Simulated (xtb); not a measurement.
**BSiH5SO (SMILES OBS[SiH3]): GFN-FF (ALPB dmso)**

We compute a geometry optimisation of BSiH5SO. 

The calculation is run with xtb 6.7.1 later snapshot.

6 further runs of the same task are left out: 6 set aside as unsound or not needed.

### 1 The system as given

The species is BSiH5SO (9 atoms), meant as a singlet with charge 0. As SMILES, `OBS[SiH3]`. The coordinates come from a GFN2-xTB relaxation. This is one conformer, not always the lowest. The run starts from this shape.

Bond lengths: O1–B2 1.326 Å, B2–S3 1.804 Å, S3–Si4 2.150 Å, O1–H5 0.959 Å, B2–H6 1.168 Å, Si4–H7 1.463 Å, Si4–H8 1.464 Å, Si4–H9 1.449 Å. Some angles: O1–B2–S3 125.8°, B2–S3–Si4 105.6°, O1–B2–H6 117.2°, S3–B2–H6 117.0°, B2–O1–H5 120.8°, S3–Si4–H7 109.1°, S3–Si4–H8 109.1°, S3–Si4–H9 103.4°, H7–Si4–H8 108.9°, H7–Si4–H9 113.3°.

### 2 A geometry optimisation at GFN-FF (ALPB dmso)

Contents of struc.xyz:

```xyz
9

O      0.300250     0.743270    -1.717590
B      1.032920     1.151350    -0.690370
S      0.888290     0.561260     1.008730
Si    -0.683750    -0.905480     0.979350
H     -0.380240     0.078000    -1.601860
H      1.844160     1.964410    -0.902570
H     -0.291570    -2.011610     0.105860
H     -1.901560    -0.290460     0.448280
H     -0.808510    -1.290730     2.370160
```

The run is started by

```console
xtb struc.xyz --opt --alpb dmso --gfnff -P 1 > out.txt 2> xtb.err
```

What it wrote:

```text
* xtb version 6.7.1
   ID    Z sym.   atoms
    1    8 O      1
    2    5 B      2
    3   16 S      3
    4   14 Si     4
    5    1 H      5-9

           -------------------------------------------------
          |                Calculation Setup                |
           -------------------------------------------------

          program call               : xtb struc.xyz --opt --alpb dmso --gfnff -P 1
          coordinate file            : struc.xyz
          omp threads                :                     1

          ==================== Thresholds ====================
          CN  :   150.00000
          rep :   500.00000
          disp:  2500.00000
          HB1 :   250.00000
          HB2 :   450.00000

          Pauling EN used:
          Z : 1  EN :  2.20
          Z : 5  EN :  2.04
          Z : 8  EN :  3.44
          Z :14  EN :  1.90
          Z :16  EN :  2.58
          electric field strengths (au): 0.000

           -------------------------------------------------
          |           Force Field Initialization            |
           -------------------------------------------------

          distances ...
          ----------------------------------------
          generating topology and atomic info file ...
          pair mat ...
          computing topology distances matrix with Floyd-Warshall algo ...
          making topology EEQ charges ...
          #fragments for EEQ constrain: 1
          ----------------------------------------
          generating topology and atomic info file ...
          pair mat ...
          computing topology distances matrix with Floyd-Warshall algo ...
          making topology EEQ charges ...
          #fragments for EEQ constrain: 1
          rings ...
          # BATM   28
          # H in HB   5

  atom   neighbors  erfCN metchar sp-hybrid imet pi  qest     coordinates
    1  O       2    1.92   0.00         3    0    1  -0.437    0.567390    1.404577   -3.245775
    2  B       3    2.77   0.02         2    0    1   0.125    1.951936    2.175736   -1.304610
    3  S       2    1.91   0.00         3    0    1  -0.090    1.678625    1.060628    1.906223
[... 5 lines of this table left out ...]
    9  H       1    0.96   0.01         0    0    0   0.017   -1.527862   -2.439126    4.478953

          #atoms :   9
          #bonds :   8
          #angl  :   11
          #tors  :   8
          #nmol  :   1
          #optfrag :   1
           -------------------------------------------------
          |                   G F N - F F                   |
          |          A general generic force-field          |
          |                  Version 1.0.3                  |
           -------------------------------------------------
      * Solvation model:               ALPB
        Solvent                        dmso
        Parameter file                 internal GFN-FF/ALPB
        Dielectric constant                4.6680E+01
        Reference state                gsolv [1 M gas/solution]
        Free energy shift                  6.8283E-03 Eh       4.2848E+00 kcal/mol
        Temperature                        2.9815E+02 K
        Density                            1.1000E+00 kg/L
        Solvent mass                       7.8130E+01 g/mol
        Interaction kernel             P16
        Born radius scaling (c1)           2.0404E+00
        Born radii integrator          GBOBC
        Born offset                        0.0000E+00 a0       0.0000E+00 AA
        H-bond correction              true
        Ion screening                  false
        Surface tension                    1.0000E-05 Eh       1.5569E+01 dyn/cm
        Grid points                               230 per atom
          Number of HB bonds (bound hydrogen)     10
          Number of HB bonds (unbound hydrogen)   5
          Number of XB bonds                      0

 E+G (total)                   0 d,  0 h,  0 min,  0.000 sec
 distance/D3 list               ...        0 min,  0.000 sec (  0.634%)
 non bonded repulsion           ...        0 min,  0.000 sec (  3.592%)
 dCN                            ...        0 min,  0.000 sec (  4.530%)
 EEQ energy and q               ...        0 min,  0.000 sec (  5.251%)
 D3                             ...        0 min,  0.000 sec (  4.270%)
 EEQ gradient                   ...        0 min,  0.000 sec (  6.849%)
 bonds                          ...        0 min,  0.000 sec (  4.820%)
 bend and torsion               ...        0 min,  0.000 sec (  6.662%)
 bonded ATM                     ...        0 min,  0.000 sec (  1.633%)
 HB/XB (incl list setup)        ...        0 min,  0.000 sec ( 14.344%)
 GBSA                           ...        0 min,  0.000 sec ( 47.565%)

         :::::::::::::::::::::::::::::::::::::::::::::::::::::
         ::                     SUMMARY                     ::
         :::::::::::::::::::::::::::::::::::::::::::::::::::::
         :: total energy              -0.890704303415 Eh    ::
         :: total w/o Gsolv           -0.880565523929 Eh    ::
         :: w/o Gsasa/hb/shift        -0.881850200384 Eh    ::
         :: gradient norm              0.036131702307 Eh/a0 ::
         ::.................................................::
         :: bond energy               -0.877248820207 Eh    ::
         :: angle energy               0.020273017966 Eh    ::
         :: torsion energy             0.000000485497 Eh    ::
         :: repulsion energy           0.047648850332 Eh    ::
         :: electrostat energy        -0.066150625438 Eh    ::
         :: dispersion energy         -0.004131137700 Eh    ::
         :: HB energy                 -0.000061191868 Eh    ::
         :: XB energy                  0.000000000000 Eh    ::
[... 30 lines left out ...]
          :   energy convergence         0.5000000E-05 Eh   :
          :   grad. convergence          0.1000000E-02 Eh/α :
[... 20 lines left out ...]
 * total energy  :    -0.8907043 Eh     change        0.0000000E+00 Eh
[... 8 lines left out ...]
 * total energy  :    -0.8925987 Eh     change       -0.1894444E-02 Eh
[... 8 lines left out ...]
 * total energy  :    -0.8935353 Eh     change       -0.9365165E-03 Eh
[... 8 lines left out ...]
 * total energy  :    -0.8937218 Eh     change       -0.1865498E-03 Eh
[... 8 lines left out ...]
 * total energy  :    -0.8938866 Eh     change       -0.1647584E-03 Eh
[... 8 lines left out ...]
 * total energy  :    -0.8939237 Eh     change       -0.3709503E-04 Eh
[... 8 lines left out ...]
 * total energy  :    -0.8939781 Eh     change       -0.5443452E-04 Eh
[... 8 lines left out ...]
 * total energy  :    -0.8940304 Eh     change       -0.5226270E-04 Eh
[... 8 lines left out ...]
 * total energy  :    -0.8940552 Eh     change       -0.2482849E-04 Eh
[... 8 lines left out ...]
 * total energy  :    -0.8940681 Eh     change       -0.1295495E-04 Eh
[... 8 lines left out ...]
 * total energy  :    -0.8940738 Eh     change       -0.5669422E-05 Eh
[... 8 lines left out ...]
 * total energy  :    -0.8940761 Eh     change       -0.2257961E-05 Eh
[... 4 lines left out ...]
   *** GEOMETRY OPTIMIZATION CONVERGED AFTER 12 ITERATIONS ***
[... 2 lines left out ...]
 total energy gain   :        -0.0033718 Eh       -2.1158 kcal/mol
[... 4 lines left out ...]
 ANCopt (total)                0 d,  0 h,  0 min,  0.002 sec
 optimizer setup                ...        0 min,  0.000 sec (  2.037%)
 model hessian                  ...        0 min,  0.000 sec (  2.725%)
 ANC generation                 ...        0 min,  0.000 sec (  6.051%)
 coordinate transformation      ...        0 min,  0.000 sec (  1.209%)
 single point calculation       ...        0 min,  0.001 sec ( 51.030%)
 optimization log               ...        0 min,  0.000 sec ( 12.196%)
 hessian update                 ...        0 min,  0.000 sec (  1.199%)
 rational function              ...        0 min,  0.000 sec ( 14.706%)

================
 final structure:
================
9
 xtb: 6.7.1
O            0.39258464317134        0.85641914348060       -1.86848593697174
B            1.10021134848558        1.23463894494333       -0.76897594054096
S            0.87642784163922        0.57417825130530        0.91697030767130
[... 5 lines of this table left out ...]
H           -0.88276634190954       -1.38926883253688        2.41339488412865

 Bond Distances (Angstroems)
 ---------------------------
O1-B2=1.3611         O1-H5=0.9740         B2-O1=1.3611         B2-S3=1.8245         B2-H6=1.1715         S3-B2=1.8245
S3-Si4=2.1636        Si4-S3=2.1636        Si4-H7=1.4663        Si4-H8=1.4659        Si4-H9=1.4631        H5-O1=0.9740
H6-B2=1.1715         H7-Si4=1.4663        H8-Si4=1.4659        H9-Si4=1.4631
 B  H  Rav=1.1715 sigma=0.0000  Rmin=1.1715  Rmax=1.1715     1
 O  H  Rav=0.9740 sigma=0.0000  Rmin=0.9740  Rmax=0.9740     1
 O  B  Rav=1.3611 sigma=0.0000  Rmin=1.3611  Rmax=1.3611     1
 Si H  Rav=1.4651 sigma=0.0014  Rmin=1.4631  Rmax=1.4663     3
 S  B  Rav=1.8245 sigma=0.0000  Rmin=1.8245  Rmax=1.8245     1
 S  Si Rav=2.1636 sigma=0.0000  Rmin=2.1636  Rmax=2.1636     1

 selected bond angles (degree)
 --------------------
H5-O1-B2=115.62                S3-B2-O1=125.60                H6-B2-O1=116.94                H6-B2-S3=117.46
Si4-S3-B2=113.06               H7-Si4-S3=114.49               H8-Si4-S3=114.67               H8-Si4-H7=106.31
H9-Si4-S3=111.96               H9-Si4-H7=104.30               H9-Si4-H8=104.06

 selected dihedral angles (degree)
 ---------------------------------
S3-B2-O1-H5=  0.11            H6-B2-O1-H5=180.19            Si4-S3-B2-O1=359.56           Si4-S3-B2-H6=179.48
H7-Si4-S3-B2= 63.98           H8-Si4-S3-B2=300.69           H9-Si4-S3-B2=182.42
           -------------------------------------------------
          |                Final Singlepoint                |
           -------------------------------------------------
         :::::::::::::::::::::::::::::::::::::::::::::::::::::
         ::                     SUMMARY                     ::
         :::::::::::::::::::::::::::::::::::::::::::::::::::::
         :: total energy              -0.894076075145 Eh    ::
         :: total w/o Gsolv           -0.883256190005 Eh    ::
         :: w/o Gsasa/hb/shift        -0.884670116984 Eh    ::
         :: gradient norm              0.000700139651 Eh/a0 ::
         ::.................................................::
         :: bond energy               -0.873073603129 Eh    ::
         :: angle energy               0.017758258695 Eh    ::
         :: torsion energy             0.000000391168 Eh    ::
         :: repulsion energy           0.040980171411 Eh    ::
         :: electrostat energy        -0.064241784850 Eh    ::
         :: dispersion energy         -0.003997269435 Eh    ::
         :: HB energy                 -0.000107673639 Eh    ::
         :: XB energy                  0.000000000000 Eh    ::
         :: bonded atm energy         -0.000574680226 Eh    ::
         :: external energy            0.000000000000 Eh    ::
         :: -> Gsolv                  -0.010819885140 Eh    ::
         ::    -> Gborn               -0.001413926979 Eh    ::
         ::    -> Gsasa               -0.014069375756 Eh    ::
         ::    -> Ghb                 -0.002164847611 Eh    ::
         ::    -> Gshift               0.006828265207 Eh    ::
         :: add. restraining           0.000000000000 Eh    ::
         :: total charge              -0.000000000000 e     ::
         :::::::::::::::::::::::::::::::::::::::::::::::::::::

           -------------------------------------------------
          |                Property Printout                |
           -------------------------------------------------

molecular dipole:
                 x           y           z       tot (Debye)
 q only:       -0.518      -0.635       0.570       2.537
           -------------------------------------------------
          |                Geometry Summary                 |
           -------------------------------------------------

      molecular mass/u    :       92.0004228
   center of mass at/Å    :        0.2753425       0.1948010       0.2299395
  moments of inertia/u·Å² :        0.6775815E+02   0.1853238E+03   0.2475308E+03
rotational constants/cm⁻¹ :        0.2487912E+00   0.9096315E-01   0.6810317E-01

 * 8 selected distances

     #   Z          #   Z                                           value/Å
     1   8          2   5                                         1.3611423
     2   5          3  16                                         1.8244733
     3  16          4  14                                         2.1635772 (max)
     1   8          5   1                                         0.9739781 (min)
     2   5          6   1                                         1.1714617
     4  14          7   1                                         1.4662896
     4  14          8   1                                         1.4658545
     4  14          9   1                                         1.4631491

 * 6 distinct bonds (by element types)

   Z      Z             #   av. dist./Å        max./Å        min./Å
   1 H    5 B           1     1.1714617     1.1714617     1.1714617
   1 H    8 O           1     0.9739781     0.9739781     0.9739781
   5 B    8 O           1     1.3611423     1.3611423     1.3611423
   1 H   14 Si          3     1.4650977     1.4662896     1.4631491
   5 B   16 S           1     1.8244733     1.8244733     1.8244733
  14 Si  16 S           1     2.1635772     2.1635772     2.1635772

optimized geometry written to: xtbopt.xyz

           -------------------------------------------------
          | TOTAL ENERGY               -0.894076075145 Eh   |
          | GRADIENT NORM               0.000700139651 Eh/α |
           -------------------------------------------------
########################################################################
[WARNING] Runtime exception occurred
-1- gfnff_setup: Could not read topology file.
########################################################################

------------------------------------------------------------------------
------------------------------------------------------------------------
 total:
 * wall-time:     0 d,  0 h,  0 min,  0.006 sec
 *  cpu-time:     0 d,  0 h,  0 min,  0.005 sec
 * ratio c/w:     0.837 speedup
 SCF:
 * wall-time:     0 d,  0 h,  0 min,  0.000 sec
 *  cpu-time:     0 d,  0 h,  0 min,  0.000 sec
 * ratio c/w:     0.998 speedup
 ANC optimizer:
 * wall-time:     0 d,  0 h,  0 min,  0.004 sec
 *  cpu-time:     0 d,  0 h,  0 min,  0.003 sec
 * ratio c/w:     0.743 speedup
```

Standard error:

```text
normal termination of xtb
```

It also wrote xtbopt.xyz:

```text
9
 energy: -0.894076075145 gnorm: 0.000700139651 xtb: 6.7.1
O            0.39258464317134        0.85641914348060       -1.86848593697174
B            1.10021134848558        1.23463894494333       -0.76897594054096
S            0.87642784163922        0.57417825130530        0.91697030767130
Si          -0.68537706630990       -0.91783210263601        1.04241356496804
H           -0.28684307623636        0.17493137304497       -1.71820102899190
H            1.92134009960904        2.05584275145689       -0.92290495432806
H           -0.42295723315407       -2.13866163357050        0.27383318061325
H           -2.01263021529528       -0.45023789548751        0.63194592345140
H           -0.88276634190954       -1.38926883253688        2.41339488412865
```

Wall time 0.017 s (1 thread of Arm Neoverse V2, shared host).

The path in brief:

```
step  energy from the first frame kept (eV)
   0                                 0.0000
   1                                -0.0515
   2                                -0.0770
   3                                -0.0821
   4                                -0.0866
   5                                -0.0876
   6                                -0.0891
   7                                -0.0905
   8                                -0.0912
   9                                -0.0915
  10                                -0.0917
  11                                -0.0918
```

After the run. Bond lengths: O1–B2 1.361 Å, B2–S3 1.824 Å, S3–Si4 2.164 Å, O1–H5 0.974 Å, B2–H6 1.171 Å, Si4–H7 1.466 Å, Si4–H8 1.466 Å, Si4–H9 1.463 Å. Some angles: O1–B2–S3 125.6°, B2–S3–Si4 113.1°, O1–B2–H6 116.9°, S3–B2–H6 117.5°, B2–O1–H5 115.6°, S3–Si4–H7 114.5°, S3–Si4–H8 114.7°, S3–Si4–H9 112.0°, H7–Si4–H8 106.3°, H7–Si4–H9 104.3°.

### 3 Summary of results

At GFN-FF (ALPB dmso):

| quantity | value |
| --- | --- |
| steric energy (arbitrary zero) | -0.89408 Eh |
| dipole moment (from atomic charges) | 2.54 D |
| dispersion energy | -10.49 kJ/mol |
| solvent term in the energy | -28.4 kJ/mol |

In words: At the final geometry: Bond lengths: O1–B2 1.361 Å, B2–S3 1.824 Å, S3–Si4 2.164 Å, O1–H5 0.974 Å, B2–H6 1.171 Å, Si4–H7 1.466 Å, Si4–H8 1.466 Å, Si4–H9 1.463 Å. Some angles: O1–B2–S3 125.6°, B2–S3–Si4 113.1°, O1–B2–H6 116.9°, S3–B2–H6 117.5°, B2–O1–H5 115.6°, S3–Si4–H7 114.5°, S3–Si4–H8 114.7°, S3–Si4–H9 112.0°, H7–Si4–H8 106.3°, H7–Si4–H9 104.3°. The optimisation took 12 steps and changed the energy by -0.092 eV.
